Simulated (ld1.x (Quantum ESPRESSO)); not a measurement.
# Pseudopotential generation for Cu: PAW, LDA (PW92), part 2 of 2

Task: generate the file, and judge it by its errors in other configurations, its logarithmic derivatives, its ghosts and its cutoff.

ld1.x (Quantum ESPRESSO) 7.5; LDA (PW92), scalar-relativistic. Earlier steps stand in the parts before.

## 3. Testing the new file in other configurations

Cu.test.in

```
 &input
   title='Cu', zed=29., rel=1, dft='PW', iswitch=2,
   config='[Ar] 3d10 4s1 4p0'
 /
 &test
   file_pseudo='Cu.UPF', nconf=10,
   configts(1)='3d10 4s1 4p0',
   configts(2)='3d10 4s0 4p0',
   configts(3)='3d9 4s0 4p0',
   configts(4)='3d8 4s0 4p0',
   configts(5)='3d9 4s2 4p0',
   configts(6)='3d9 4s1 4p1',
   configts(7)='3d9 4s1 4p0',
   configts(8)='3d10 4s0 4p1',
   configts(9)='3d10 4s1 4p0', lsdts(9)=1,
   configts(10)='3d9 4s0 4p0', lsdts(10)=1
 /
```

On the command line:

```
$ ld1.x < Cu.test.in > Cu.test.out
```

Cu.test.out, the pseudopotential blocks, each with the warnings that came before it:

```text
     ---------------------- Testing the pseudopotential ----------------------

     Cu
     scalar relativistic calculation

     atomic number is 29.00   valence charge is 11.00
     dft =SLA  PW   NOGX NOGC   lsd =0 sic =0 latt =0  beta=0.20 tr2=1.0E-14
     mesh =1199 r(mesh) = 100.25372 xmin = -7.00 dx = 0.01250

     n l     nl             e AE (Ry)        e PS (Ry)    De AE-PS (Ry)
     3 2     3D   1(10.00)       -0.39130       -0.39135        0.00005
     1 0     4S   1( 1.00)       -0.35707       -0.35709        0.00002
     2 1     4P   1( 0.00)       -0.05745       -0.05748        0.00003

     eps = 1.8E-15  iter =  6

     Etot =   -3304.526658 Ry,   -1652.263329 Ha,  -44960.375630 eV
     Etotps =  -207.766175 Ry,    -103.883088 Ha,   -2826.802822 eV

     Ekin =     188.040235 Ry,      94.020118 Ha,    2558.417735 eV
     Encl =    -366.578862 Ry,    -183.289431 Ha,   -4987.559504 eV
     Ehrt =     100.575848 Ry,      50.287924 Ha,    1368.404127 eV
     Ecxc =    -129.803397 Ry,     -64.901698 Ha,   -1766.065180 eV
     (Ecc =     -25.274971 Ry,     -12.637485 Ha,    -343.883495 eV)

     ---------------------- End of pseudopotential test ----------------------

     ---------------------- Testing the pseudopotential ----------------------

     Cu
     scalar relativistic calculation

     atomic number is 29.00   valence charge is 11.00
     dft =SLA  PW   NOGX NOGC   lsd =0 sic =0 latt =0  beta=0.20 tr2=1.0E-14
     mesh =1199 r(mesh) = 100.25372 xmin = -7.00 dx = 0.01250

     n l     nl             e AE (Ry)        e PS (Ry)    De AE-PS (Ry)
     3 2     3D   1(10.00)       -1.02948       -1.02830       -0.00118
     1 0     4S   1( 0.00)       -0.89312       -0.89388        0.00076
     2 1     4P   1( 0.00)       -0.48709       -0.48808        0.00099

     eps = 3.6E-17  iter =  9

     Etot =   -3303.907250 Ry,   -1651.953625 Ha,  -44951.948146 eV
     Etotps =  -207.146373 Ry,    -103.573187 Ha,   -2818.369985 eV
     dEtot_ae =       0.619409 Ry
     dEtot_ps =       0.619802 Ry,   Delta E=      -0.000393 Ry

     Ekin =     187.891704 Ry,      93.945852 Ha,    2556.396861 eV
     Encl =    -359.381207 Ry,    -179.690603 Ha,   -4889.630412 eV
     Ehrt =      93.828763 Ry,      46.914382 Ha,    1276.605356 eV
     Ecxc =    -129.485633 Ry,     -64.742817 Ha,   -1761.741789 eV
     (Ecc =     -25.274971 Ry,     -12.637485 Ha,    -343.883495 eV)

     ---------------------- End of pseudopotential test ----------------------

     ---------------------- Testing the pseudopotential ----------------------

     Cu
     scalar relativistic calculation

     atomic number is 29.00   valence charge is 11.00
     dft =SLA  PW   NOGX NOGC   lsd =0 sic =0 latt =0  beta=0.20 tr2=1.0E-14
     mesh =1199 r(mesh) = 100.25372 xmin = -7.00 dx = 0.01250

     n l     nl             e AE (Ry)        e PS (Ry)    De AE-PS (Ry)
     3 2     3D   1( 9.00)       -2.20390       -2.21561        0.01170  !
     1 0     4S   1( 0.00)       -1.65698       -1.65754        0.00056
     2 1     4P   1( 0.00)       -1.13058       -1.13282        0.00223

     eps = 2.1E-16  iter =  9

     Etot =   -3302.313118 Ry,   -1651.156559 Ha,  -44930.258882 eV
     Etotps =  -205.548725 Ry,    -102.774362 Ha,   -2796.632869 eV
     dEtot_ae =       2.213540 Ry
     dEtot_ps =       2.217451 Ry,   Delta E=      -0.003911 Ry

     Ekin =     184.868650 Ry,      92.434325 Ha,    2515.266126 eV
     Encl =    -344.380164 Ry,    -172.190082 Ha,   -4685.530828 eV
     Ehrt =      82.346407 Ry,      41.173203 Ha,    1120.379942 eV
     Ecxc =    -128.383618 Ry,     -64.191809 Ha,   -1746.748109 eV
     (Ecc =     -25.274971 Ry,     -12.637485 Ha,    -343.883495 eV)

     ---------------------- End of pseudopotential test ----------------------

     Warning: n=3, l=2 expected 0 nodes, found 1
     ---------------------- Testing the pseudopotential ----------------------

     Cu
     scalar relativistic calculation

     atomic number is 29.00   valence charge is 11.00
     dft =SLA  PW   NOGX NOGC   lsd =0 sic =0 latt =0  beta=0.20 tr2=1.0E-14
     mesh =1199 r(mesh) = 100.25372 xmin = -7.00 dx = 0.01250

     n l     nl             e AE (Ry)        e PS (Ry)    De AE-PS (Ry)
     3 2     3D   1( 8.00)       -3.61999       -3.67415        0.05416  !
     1 0     4S   1( 0.00)       -2.54454       -2.55307        0.00853  !
     2 1     4P   1( 0.00)       -1.91174       -1.92143        0.00969  !

     eps = 1.5E-15  iter =  9

     Etot =   -3299.419527 Ry,   -1649.709763 Ha,  -44890.889567 eV
     Etotps =  -202.625009 Ry,    -101.312505 Ha,   -2756.853693 eV
     dEtot_ae =       5.107131 Ry
     dEtot_ps =       5.141166 Ry,   Delta E=      -0.034035 Ry

     Ekin =     178.848099 Ry,      89.424049 Ha,    2433.352348 eV
     Encl =    -324.301017 Ry,    -162.150508 Ha,   -4412.340113 eV
     Ehrt =      69.711051 Ry,      34.855526 Ha,     948.467173 eV
     Ecxc =    -126.883143 Ry,     -63.441571 Ha,   -1726.333101 eV
     (Ecc =     -25.274971 Ry,     -12.637485 Ha,    -343.883495 eV)

     ---------------------- End of pseudopotential test ----------------------

     ---------------------- Testing the pseudopotential ----------------------

     Cu
     scalar relativistic calculation

     atomic number is 29.00   valence charge is 11.00
     dft =SLA  PW   NOGX NOGC   lsd =0 sic =0 latt =0  beta=0.20 tr2=1.0E-14
     mesh =1199 r(mesh) = 100.25372 xmin = -7.00 dx = 0.01250

     n l     nl             e AE (Ry)        e PS (Ry)    De AE-PS (Ry)
     3 2     3D   1( 9.00)       -0.71983       -0.72906        0.00923  !
     1 0     4S   1( 2.00)       -0.44402       -0.44340       -0.00062
     2 1     4P   1( 0.00)       -0.09445       -0.09423       -0.00022

     eps = 1.0E-15  iter = 14

     Etot =   -3304.378870 Ry,   -1652.189435 Ha,  -44958.364869 eV
     Etotps =  -207.614306 Ry,    -103.807153 Ha,   -2824.736531 eV
     dEtot_ae =       0.147788 Ry
     dEtot_ps =       0.151870 Ry,   Delta E=      -0.004081 Ry

     Ekin =     186.543903 Ry,      93.271951 Ha,    2538.059093 eV
     Encl =    -362.062553 Ry,    -181.031276 Ha,   -4926.111983 eV
     Ehrt =      97.176015 Ry,      48.588007 Ha,    1322.147035 eV
     Ecxc =    -129.271670 Ry,     -64.635835 Ha,   -1758.830676 eV
     (Ecc =     -25.274971 Ry,     -12.637485 Ha,    -343.883495 eV)

     ---------------------- End of pseudopotential test ----------------------

     ---------------------- Testing the pseudopotential ----------------------

     Cu
     scalar relativistic calculation

     atomic number is 29.00   valence charge is 11.00
     dft =SLA  PW   NOGX NOGC   lsd =0 sic =0 latt =0  beta=0.20 tr2=1.0E-14
     mesh =1199 r(mesh) = 100.25372 xmin = -7.00 dx = 0.01250

     n l     nl             e AE (Ry)        e PS (Ry)    De AE-PS (Ry)
     3 2     3D   1( 9.00)       -0.86995       -0.87902        0.00907  !
     1 0     4S   1( 1.00)       -0.54185       -0.54113       -0.00072
     2 1     4P   1( 1.00)       -0.16592       -0.16562       -0.00030

     eps = 5.2E-15  iter = 15

     Etot =   -3304.016513 Ry,   -1652.008256 Ha,  -44953.434749 eV
     Etotps =  -207.252314 Ry,    -103.626157 Ha,   -2819.811383 eV
     dEtot_ae =       0.510145 Ry
     dEtot_ps =       0.513861 Ry,   Delta E=      -0.003716 Ry

     Ekin =     186.311826 Ry,      93.155913 Ha,    2534.901531 eV
     Encl =    -360.028042 Ry,    -180.014021 Ha,   -4898.431059 eV
     Ehrt =      95.603247 Ry,      47.801623 Ha,    1300.748435 eV
     Ecxc =    -129.139344 Ry,     -64.569672 Ha,   -1757.030290 eV
     (Ecc =     -25.274971 Ry,     -12.637485 Ha,    -343.883495 eV)

     ---------------------- End of pseudopotential test ----------------------

     ---------------------- Testing the pseudopotential ----------------------

     Cu
     scalar relativistic calculation

     atomic number is 29.00   valence charge is 11.00
     dft =SLA  PW   NOGX NOGC   lsd =0 sic =0 latt =0  beta=0.20 tr2=1.0E-14
     mesh =1199 r(mesh) = 100.25372 xmin = -7.00 dx = 0.01250

     n l     nl             e AE (Ry)        e PS (Ry)    De AE-PS (Ry)
     3 2     3D   1( 9.00)       -1.41168       -1.42164        0.00996  !
     1 0     4S   1( 1.00)       -1.02369       -1.02342       -0.00026
     2 1     4P   1( 0.00)       -0.58057       -0.58107        0.00050

     eps = 3.8E-15  iter = 11

     Etot =   -3303.651818 Ry,   -1651.825909 Ha,  -44948.472821 eV
     Etotps =  -206.887663 Ry,    -103.443832 Ha,   -2814.850054 eV
     dEtot_ae =       0.874840 Ry
     dEtot_ps =       0.878512 Ry,   Delta E=      -0.003672 Ry

     Ekin =     186.019607 Ry,      93.009803 Ha,    2530.925686 eV
     Encl =    -354.011008 Ry,    -177.005504 Ha,   -4816.565142 eV
     Ehrt =      89.944730 Ry,      44.972365 Ha,    1223.760392 eV
     Ecxc =    -128.840991 Ry,     -64.420496 Ha,   -1752.970990 eV
     (Ecc =     -25.274971 Ry,     -12.637485 Ha,    -343.883495 eV)

     ---------------------- End of pseudopotential test ----------------------

     ---------------------- Testing the pseudopotential ----------------------

     Cu
     scalar relativistic calculation

     atomic number is 29.00   valence charge is 11.00
     dft =SLA  PW   NOGX NOGC   lsd =0 sic =0 latt =0  beta=0.20 tr2=1.0E-14
     mesh =1199 r(mesh) = 100.25372 xmin = -7.00 dx = 0.01250

     n l     nl             e AE (Ry)        e PS (Ry)    De AE-PS (Ry)
     3 2     3D   1(10.00)       -0.54434       -0.54360       -0.00075
     1 0     4S   1( 0.00)       -0.46407       -0.46421        0.00014
     2 1     4P   1( 1.00)       -0.13615       -0.13615       -0.00000

     eps = 7.0E-15  iter =  9

     Etot =   -3304.213952 Ry,   -1652.106976 Ha,  -44956.121042 eV
     Etotps =  -207.453345 Ry,    -103.726672 Ha,   -2822.546546 eV
     dEtot_ae =       0.312706 Ry
     dEtot_ps =       0.312831 Ry,   Delta E=      -0.000124 Ry

     Ekin =     187.984670 Ry,      93.992335 Ha,    2557.661731 eV
     Encl =    -364.663656 Ry,    -182.331828 Ha,   -4961.501794 eV
     Ehrt =      98.919626 Ry,      49.459813 Ha,    1345.870076 eV
     Ecxc =    -129.693985 Ry,     -64.846992 Ha,   -1764.576559 eV
     (Ecc =     -25.274971 Ry,     -12.637485 Ha,    -343.883495 eV)

     ---------------------- End of pseudopotential test ----------------------

     ---------------------- Testing the pseudopotential ----------------------

     Cu
     scalar relativistic calculation

     atomic number is 29.00   valence charge is 11.00
     dft =SLA  PW   NOGX NOGC   lsd =1 sic =0 latt =0  beta=0.20 tr2=1.0E-14
     mesh =1199 r(mesh) = 100.25372 xmin = -7.00 dx = 0.01250

     n l     nl             e AE (Ry)        e PS (Ry)    De AE-PS (Ry)
     3 2     3D   1( 5.00)       -0.39214       -0.39227        0.00013
     1 0     4S   1( 1.00)       -0.38067       -0.38067       -0.00001
     2 1     4P   1( 0.00)       -0.07233       -0.07236        0.00003
     3 2     3D   2( 5.00)       -0.38084       -0.38083       -0.00001
     1 0     4S   2( 0.00)       -0.32150       -0.32160        0.00010
     2 1     4P   2( 0.00)       -0.03463       -0.03472        0.00009

     eps = 4.0E-15  iter = 11

     Etot =   -3304.541259 Ry,   -1652.270630 Ha,  -44960.574283 eV
     Etotps =  -207.780753 Ry,    -103.890376 Ha,   -2827.001159 eV
     dEtot_ae =      -0.014601 Ry
     dEtot_ps =      -0.014578 Ry,   Delta E=      -0.000023 Ry

     Ekin =     188.065855 Ry,      94.032928 Ha,    2558.766312 eV
     Encl =    -366.645425 Ry,    -183.322713 Ha,   -4988.465143 eV
     Ehrt =     100.623293 Ry,      50.311646 Ha,    1369.049640 eV
     Ecxc =    -129.824475 Ry,     -64.912238 Ha,   -1766.351969 eV
     (Ecc =     -25.274971 Ry,     -12.637485 Ha,    -343.883495 eV)

     ---------------------- End of pseudopotential test ----------------------

     ---------------------- Testing the pseudopotential ----------------------

     Cu
     scalar relativistic calculation

     atomic number is 29.00   valence charge is 11.00
     dft =SLA  PW   NOGX NOGC   lsd =1 sic =0 latt =0  beta=0.20 tr2=1.0E-14
     mesh =1199 r(mesh) = 100.25372 xmin = -7.00 dx = 0.01250

     n l     nl             e AE (Ry)        e PS (Ry)    De AE-PS (Ry)
     3 2     3D   1( 5.00)       -2.23878       -2.25034        0.01155  !
     1 0     4S   1( 0.00)       -1.66664       -1.66729        0.00066
     2 1     4P   1( 0.00)       -1.13698       -1.13933        0.00235
     3 2     3D   2( 4.00)       -2.16534       -2.17699        0.01165  !
     1 0     4S   2( 0.00)       -1.64639       -1.64687        0.00048
     2 1     4P   2( 0.00)       -1.12356       -1.12569        0.00213

     eps = 9.7E-16  iter =  9

     Etot =   -3302.331479 Ry,   -1651.165739 Ha,  -44930.508689 eV
     Etotps =  -205.567060 Ry,    -102.783530 Ha,   -2796.882336 eV
     dEtot_ae =       2.195180 Ry
     dEtot_ps =       2.199115 Ry,   Delta E=      -0.003936 Ry

     Ekin =     184.905964 Ry,      92.452982 Ha,    2515.773807 eV
     Encl =    -344.426550 Ry,    -172.213275 Ha,   -4686.161941 eV
     Ehrt =      82.359226 Ry,      41.179613 Ha,    1120.554348 eV
     Ecxc =    -128.405700 Ry,     -64.202850 Ha,   -1747.048550 eV
     (Ecc =     -25.274971 Ry,     -12.637485 Ha,    -343.883495 eV)

     ---------------------- End of pseudopotential test ----------------------
```

Energies count from the reference configuration 3d10 4s1 4p0; the error is all-electron less pseudo. Spin-polarised rows fill open shells by Hund's rule and count from the unpolarised reference. A star marks tests that logged a warning.

```tsv
valence configuration	charge	ΔE all-electron (eV)	error AE − PS (meV)
3d10 4s0 4p0	+1	8.427	-5.3
3d9 4s0 4p0	+2	30.117	-53
3d8 4s0 4p0 *	+3	69.486	-463
3d9 4s2 4p0	0	2.011	-56
3d9 4s1 4p1	0	6.941	-51
3d9 4s1 4p0	+1	11.903	-50
3d10 4s0 4p1	0	4.255	-1.7
3d10 4s1 4p0 (spin-polarised)	0	-0.199	-0.3
3d9 4s0 4p0 (spin-polarised)	+2	29.867	-54
```

## 4. Does it scatter like the atom?

Taken from the files of the generation run. The phase is arctan(r·u′/u) with u = r·R, unwrapped, with energies in Ry. A pole is an energy at which the radial function vanishes at the test radius. The pseudo phase is shifted by a multiple of π to meet the all-electron one at the reference energy. Levels narrower than the energy grid can be missing from the poles. The last column is the largest difference on the grid between −1 and +1 Ry.

| channel | radius (bohr) | reference (Ry) | poles AE | poles PS | window around the reference with phases within 0.05 rad (Ry) | largest difference near zero (rad) |
| --- | --- | --- | --- | --- | --- | --- |
| s | 4.27 | -0.36 | -0.17, 2.16 | -0.17, 2.16 | below 3.5 | 0.002 |
| p | 4.27 | -0.06 | 0.38, 2.78 | 0.37, 2.78 | below 1.2 | 0.013 |
| d | 4.27 | -0.39 | -0.39, 1.33, 3.97 | -0.39, 1.33, 3.98 | the whole range | 0.000 |

Phases (rad) along the scan:

```
E (Ry)    p AE    p PS    d AE    d PS
 -2.00   1.399   1.399   1.410   1.410
 -1.52   1.371   1.370   1.389   1.389
 -1.04   1.321   1.321   1.355   1.355
 -0.56   1.196   1.195   1.281   1.281
 -0.08  -0.146  -0.146  -1.956  -1.956
  0.40  -1.587  -1.590  -2.755  -2.755
  0.88  -1.835  -1.848  -4.475  -4.474
  1.36  -2.959  -3.097  -4.723  -4.723
  1.84  -4.453  -4.461  -4.873  -4.873
  2.32  -4.636  -4.636  -5.343  -5.343
  2.80  -4.715  -4.715  -7.485  -7.485
  3.28  -4.778  -4.782  -7.745  -7.745
  3.76  -4.863  -4.900  -7.828  -7.828
  4.24  -5.119  -6.316  -7.884  -7.883
  4.72  -7.197  -7.713  -7.944  -7.943
```

## 5. Cutoff and ghost test in a Bessel basis

This step uses the generator's waves and projectors in a separate script. Basis: spherical Bessel functions vanishing at 20 bohr, q² up to the cutoff; potential fixed at the reference.

All-electron valence levels (Ry): 4s -0.3571, 4p -0.0575, 3d -0.3913. The lowest levels of each channel (Ry) by cutoff; the last column sums, over occupied levels, occupation times the distance from the level at 400 Ry. A positive value at high cutoff is not a bound level.

```
cutoff (Ry)     s #1     p #1     d #1    f #1  Σ f·Δε (mRy)
          8  -0.3568  -0.0574   0.0656  0.1137        4569.6
         15  -0.3570  -0.0574   0.0654  0.1137        4567.5
         21  -0.3571  -0.0574   0.0651  0.1137        4564.2
         35  -0.3571  -0.0574   0.0431  0.1137        4344.3
         50  -0.3571  -0.0574  -0.2916  0.1137         997.8
         60  -0.3571  -0.0574  -0.3611  0.1137         302.5
         90  -0.3571  -0.0574  -0.3902  0.1137          11.5
        110  -0.3571  -0.0574  -0.3905  0.1137           8.3
        120  -0.3571  -0.0574  -0.3909  0.1137           4.8
        160  -0.3571  -0.0574  -0.3912  0.1137           1.1
        180  -0.3571  -0.0574  -0.3913  0.1137           0.8
        230  -0.3571  -0.0574  -0.3913  0.1137           0.2
        400  -0.3571  -0.0574  -0.3913  0.1137           0.0
```

The sum stays within 10 mRy from 110 Ry and within 1 mRy from 180 Ry. The sum leaves out empty levels, which can need more. Ghost test: no level below the all-electron spectrum of its channel (s, p, d, f tested).

## 6. What came out

The summary covers parts 1 to 2.

| quantity | value |
| --- | --- |
| cutoffs for 10 and 1 mRy, occupied levels | 110 Ry and 180 Ry |
| bound ghosts | none found |
| largest test error (AE − PS), unpolarised tests | -463 meV, for 3d8 4s0 4p0 (this test logged a warning) |
| largest phase difference near zero energy, channels read | 0.013 rad |
| lowest eigenvalue of the overlap (Bessel basis) | 0.410 (s) |
| density cutoff estimated by the generator | 358 Ry |

What this shows: The worst unpolarised test, 3d8 4s0 4p0, is off by 463 meV on 69.5 eV; by total energies transferability rates as poor. That test lies far up in energy; among those under 40 eV, nearer to bonding, the largest error is 56 meV. It counts as hard, with 110 Ry needed at the looser tolerance. The slowest occupied level is 3d: taken alone it needs 110 Ry to come within 1 mRy, against 8 Ry for 4s. No bound ghost shows below the valence levels. Near zero energy the phases of the channels with partial waves agree within 0.013 rad. These are tests on the free atom; a crystal test is still owed.

Run time: the run behind this took 2 s of wall time on one thread of Arm Neoverse V1. The machine was shared with other jobs, which can slow a run.
